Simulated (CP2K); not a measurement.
# CBr2Cl2 (dibromodichloromethane) at MP2/6-31G(d) (spherical functions)

Aim: the energy change on altering one bond length of CBr2Cl2 (dibromodichloromethane) at MP2/6-31G* (spherical functions), from 2 runs. 

The results are computed with CP2K 2026.2.

## Step 1: Starting point

CBr2Cl2 has 5 atoms, charge 0, and is taken as a singlet. As SMILES, `ClC(Cl)(Br)Br`. Geometry: relaxed at PBE0-D4/def2-TZVP.

Bond lengths: Cl1–C2 1.755 Å, C2–Cl3 1.755 Å, C2–Br4 1.940 Å, C2–Br5 1.940 Å. Angles: Cl1–C2–Cl3 109.9°, Cl1–C2–Br4 109.5°, Cl1–C2–Br5 109.5°, Cl3–C2–Br4 109.5°, Cl3–C2–Br5 109.5°, Br4–C2–Br5 109.1°.

## Step 2: The energy at MP2/6-31G(d) (spherical functions)

molecule.xyz reads:

```xyz
5

Cl     0.575900    -0.931900     1.411700
C     -0.009600    -0.014800     0.034300
Cl    -1.436900     0.900100     0.488900
Br    -0.454900    -1.231600    -1.410000
Br     1.375400     1.204500    -0.566200
```

mol.inp reads:

```
&FORCE_EVAL
   METHOD Quickstep
   &DFT
      BASIS_SET_FILE_NAME ./6_31gs.basis
      POTENTIAL_FILE_NAME POTENTIAL
      &QS
         METHOD GAPW
         EPS_DEFAULT 1.0E-10
      &END
      &MGRID
         CUTOFF 280
         REL_CUTOFF 50
         NGRIDS 4
      &END
      &POISSON
         PERIODIC NONE
         POISSON_SOLVER MULTIPOLE
      &END
      &SCF
         SCF_GUESS ATOMIC
         EPS_SCF 1.0E-07
         MAX_SCF 150
         ADDED_MOS 5
         &DIAGONALIZATION
            ALGORITHM STANDARD
         &END
         &MIXING
            METHOD DIRECT_P_MIXING
            ALPHA 0.4
         &END
      &END
      &XC
         &XC_FUNCTIONAL NONE
         &END
         &HF
            FRACTION 1
            &SCREENING
               EPS_SCHWARZ 1.0E-10
            &END
            &MEMORY
               MAX_MEMORY 1050
            &END
         &END
         &WF_CORRELATION
            &MP2
               METHOD DIRECT_CANONICAL
            &END
            MEMORY 900
         &END
      &END
      &PRINT
         &MOMENTS
            PERIODIC F
            REFERENCE COM
            MAX_MOMENT 1
         &END
         &MO ON
            ENERGIES T
            OCCUPATION_NUMBERS T
            NDIGITS 6
            &EACH
               QS_SCF 0
            &END
            ADD_LAST NUMERIC
         &END
         &LOWDIN ON
         &END
         &HIRSHFELD OFF
         &END
         &MO_MOLDEN ON
            NDIGITS 8
         &END
      &END
   &END
   &SUBSYS
      &CELL
         ABC 9.8 9.4 9.8
         PERIODIC NONE
      &END
      &TOPOLOGY
         COORD_FILE_NAME molecule.xyz
         COORD_FILE_FORMAT XYZ
         &CENTER_COORDINATES
         &END
      &END
      &KIND Cl
         BASIS_SET 6-31Gs
         POTENTIAL ALL
         LEBEDEV_GRID 194
         RADIAL_GRID 100
      &END
      &KIND C
         BASIS_SET 6-31Gs
         POTENTIAL ALL
         LEBEDEV_GRID 194
         RADIAL_GRID 100
      &END
      &KIND Br
         BASIS_SET 6-31Gs
         POTENTIAL ALL
         LEBEDEV_GRID 194
         RADIAL_GRID 100
      &END
   &END
&END

&GLOBAL
   PROJECT_NAME mol
   RUN_TYPE ENERGY
   PRINT_LEVEL MEDIUM
&END
```

The run is started by

```console
OMP_NUM_THREADS=1 cp2k.psmp mol.inp > mol.out
```

The log of the run:

```text
CP2K| version string:                                       CP2K version 2026.2
[...]
 GLOBAL| Method name                                                        CP2K
[...]
 GLOBAL| Run type                                                         ENERGY
[...]
 DFT| Spin restricted Kohn-Sham (RKS) calculation                            RKS
 DFT| Multiplicity                                                             1
[...]
 DFT| Charge                                                                   0
[...]
 QS| Method:                                                                GAPW
[...]
 QS| Density cutoff [a.u.]:                                                140.0
[...]
 QS| Relative density cutoff [a.u.]:                                        25.0
[...]
                             - Atoms:                                          5
[...]
                             - Spherical basis functions:                    114
[...]
 Number of electrons:                                                        110
[...]
     1 P_Mix/Diag. 0.40E+00   13.0     0.39425585     -6101.8523147893 -6.10E+03
[...]
    17 DIIS/Diag.  0.62E-07    0.4     0.00000005     -6100.9769675204 -1.82E-12
  *** SCF run converged in    17 steps ***
[...]
  Overlap energy of the core charge distribution:               0.00000025077387
  Self energy of the core charge distribution:              -1809.06207910447279
  Core Hamiltonian energy:                                  -4689.18831628796670
  Hartree energy:                                             190.33710440021446
  Exchange-correlation energy:                                  0.00000000000000
  Hartree-Fock Exchange energy:                              -239.52895036123454
[...]
                     Mulliken Population Analysis
 #  Atom  Element  Kind  Atomic population                           Net charge
       1     Cl       1         16.906330                              0.093670
       2     C        2          6.353476                             -0.353476
       3     Cl       1         16.906187                              0.093813
       4     Br       3         34.916950                              0.083050
       5     Br       3         34.917057                              0.082943
 # Total charge                            110.000000                  0.000000
[...]
  Dipole moment [Debye]
    X=  0.6751014E-01 Y=  0.1677141E-03 Z= -0.1508841E+00  Total=      0.1652987
[...]
 ENERGY| Total FORCE_EVAL ( QS ) energy [hartree]          -6101.957265049630223
[...]
```

Wall time 36 s (1 thread of Arm Neoverse V2, shared host); peak memory 0.83 GiB.

## Step 3: The distorted shape, same level

molecule.xyz reads:

```xyz
5

Cl     0.160430    -1.297663     1.591837
C     -0.425070    -0.380563     0.214437
Cl    -1.852370     0.534337     0.669037
Br    -0.870370    -1.597363    -1.229863
Br     1.375400     1.204500    -0.566200
```

calc.inp reads:

```
&GLOBAL
 PROJECT calc
 RUN_TYPE ENERGY
 PRINT_LEVEL MEDIUM
&END GLOBAL

&FORCE_EVAL
 METHOD QUICKSTEP
 &DFT
  BASIS_SET_FILE_NAME ./6_31gs.basis
  POTENTIAL_FILE_NAME POTENTIAL
  CHARGE 0
  MULTIPLICITY 1
  &QS
   METHOD GAPW
   EPS_DEFAULT 1.0E-10
  &END QS
  &MGRID
   CUTOFF 280
   REL_CUTOFF 50
   NGRIDS 4
  &END MGRID
  &POISSON
   PERIODIC NONE
   POISSON_SOLVER MULTIPOLE
  &END POISSON
  &SCF
   SCF_GUESS ATOMIC
   EPS_SCF 1.0E-07
   MAX_SCF 150
   ADDED_MOS 10
   &DIAGONALIZATION
    ALGORITHM STANDARD
   &END DIAGONALIZATION
   &MIXING
    METHOD DIRECT_P_MIXING
    ALPHA 0.4
   &END MIXING
  &END SCF
  &XC
   &XC_FUNCTIONAL NONE
   &END XC_FUNCTIONAL
   &HF
    FRACTION 1
    &SCREENING
     EPS_SCHWARZ 1.0E-10
     SCREEN_ON_INITIAL_P F
    &END SCREENING
    &INTERACTION_POTENTIAL
     POTENTIAL_TYPE COULOMB
    &END INTERACTION_POTENTIAL
    &MEMORY
     MAX_MEMORY 1050
    &END MEMORY
   &END HF
   &WF_CORRELATION
    &MP2
     METHOD DIRECT_CANONICAL
    &END MP2
    MEMORY 900
   &END WF_CORRELATION
  &END XC
  &PRINT
   &MOMENTS
    PERIODIC F
    REFERENCE COM
    MAX_MOMENT 1
   &END MOMENTS
   &MO ON
    ENERGIES T
    OCCUPATION_NUMBERS T
    NDIGITS 6
    &EACH
     QS_SCF 0
    &END EACH
    ADD_LAST NUMERIC
   &END MO
   &LOWDIN ON
   &END LOWDIN
   &HIRSHFELD OFF
   &END HIRSHFELD
  &END PRINT
 &END DFT
 &SUBSYS
  &CELL
   ABC [angstrom] 10.2 9.8 9.8
   PERIODIC NONE
  &END CELL
  &TOPOLOGY
   COORD_FILE_NAME molecule.xyz
   COORD_FILE_FORMAT XYZ
   &CENTER_COORDINATES
   &END CENTER_COORDINATES
  &END TOPOLOGY
  &KIND Cl
   BASIS_SET 6-31Gs
   POTENTIAL ALL
   LEBEDEV_GRID 194
   RADIAL_GRID 100
  &END KIND
  &KIND C
   BASIS_SET 6-31Gs
   POTENTIAL ALL
   LEBEDEV_GRID 194
   RADIAL_GRID 100
  &END KIND
  &KIND Br
   BASIS_SET 6-31Gs
   POTENTIAL ALL
   LEBEDEV_GRID 194
   RADIAL_GRID 100
  &END KIND
 &END SUBSYS
&END FORCE_EVAL
```

The run is started by

```console
OMP_NUM_THREADS=1 cp2k.psmp -i calc.inp > calc.out 2>&1
```

The log of the run:

```text
CP2K| version string:                                       CP2K version 2026.2
[...]
 GLOBAL| Method name                                                        CP2K
[...]
 GLOBAL| Run type                                                         ENERGY
[...]
 DFT| Spin restricted Kohn-Sham (RKS) calculation                            RKS
 DFT| Multiplicity                                                             1
[...]
 DFT| Charge                                                                   0
[...]
 QS| Method:                                                                GAPW
[...]
 QS| Density cutoff [a.u.]:                                                140.0
[...]
 QS| Relative density cutoff [a.u.]:                                        25.0
[...]
                             - Atoms:                                          5
[...]
                             - Spherical basis functions:                    114
[...]
 Number of electrons:                                                        110
[...]
     1 P_Mix/Diag. 0.40E+00   12.5     0.37313782     -6101.3939503437 -6.10E+03
[...]
    21 DIIS/Diag.  0.56E-07    0.4     0.00000010     -6100.9236726993  0.00E+00
  *** SCF run converged in    21 steps ***
[...]
  Overlap energy of the core charge distribution:               0.00000014766431
  Self energy of the core charge distribution:              -1809.06207910447279
  Core Hamiltonian energy:                                  -4689.51002550390695
  Hartree energy:                                             190.66699755277673
  Exchange-correlation energy:                                  0.00000000000000
  Hartree-Fock Exchange energy:                              -239.35906151340384
[...]
                     Mulliken Population Analysis
 #  Atom  Element  Kind  Atomic population                           Net charge
       1     Cl       1         16.868867                              0.131133
       2     C        2          6.251998                             -0.251998
       3     Cl       1         16.868673                              0.131327
       4     Br       3         34.868055                              0.131945
       5     Br       3         35.142407                             -0.142407
 # Total charge                            110.000000                  0.000000
[...]
  Dipole moment [Debye]
    X= -0.1612903E+01 Y= -0.1535696E+01 Z=  0.4825183E+00  Total=      2.2787370
[...]
 ENERGY| Total FORCE_EVAL ( QS ) energy [hartree]          -6101.913411243929659
[...]
```

Wall time 36 s (1 thread of Arm Neoverse V2, shared host); peak memory 0.86 GiB.

## Step 4: What came out

At MP2/6-31G* (spherical functions):

| quantity | value |
| --- | --- |
| first shape: total energy | -6101.95727 Eh |
| first shape: dipole moment (of the density that the program reports) | 0.17 D |
| first shape: HOMO energy (Hartree–Fock orbitals) | -11.38 eV |
| first shape: LUMO energy (Hartree–Fock orbitals) | 1.65 eV |
| first shape: HOMO–LUMO gap (Hartree–Fock orbitals) | 13.03 eV |
| first shape: correlation energy | -980.3 mEh |
| distorted shape: total energy | -6101.91341 Eh |
| distorted shape: dipole moment (of the density that the program reports) | 2.28 D |
| distorted shape: HOMO energy (Hartree–Fock orbitals) | -11.05 eV |
| distorted shape: LUMO energy (Hartree–Fock orbitals) | -1.09 eV |
| distorted shape: HOMO–LUMO gap (Hartree–Fock orbitals) | 9.96 eV |
| distorted shape: correlation energy | -989.7 mEh |
| energy change with the C2–Br5 bond stretched from 1.940 to 2.523 Å | 1.193 eV |

What this shows: With the C2–Br5 bond stretched from 1.940 to 2.523 Å the energy rises by 1.19 eV (115 kJ/mol). The first shape isn't relaxed at this level, so the change isn't measured from a minimum.
